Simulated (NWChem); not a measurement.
```tsv
	SMILES	formula	geometry optimised at
A	Oc1ccoc1	C4H4O2	PBE0/def2-SVP
B	CCOCC	C4H10O	PBE-D3(BJ)/def2-SVP
C	C(F)[SiH](Cl)Cl	CH3Cl2FSi	B3LYP/6-31G* (spherical d)
D	C=C(C)Br	C3H5Br	PBE0/def2-SVP
```

**Question.** Rank by dipole moment, lowest first, as NWChem gives it at MPW1K/6-31G*. Flexible species stand in one conformer each, which need not be the lowest.

**Answer.** B (1.24 D), D (1.83 D), A (2.14 D), C (3.15 D)
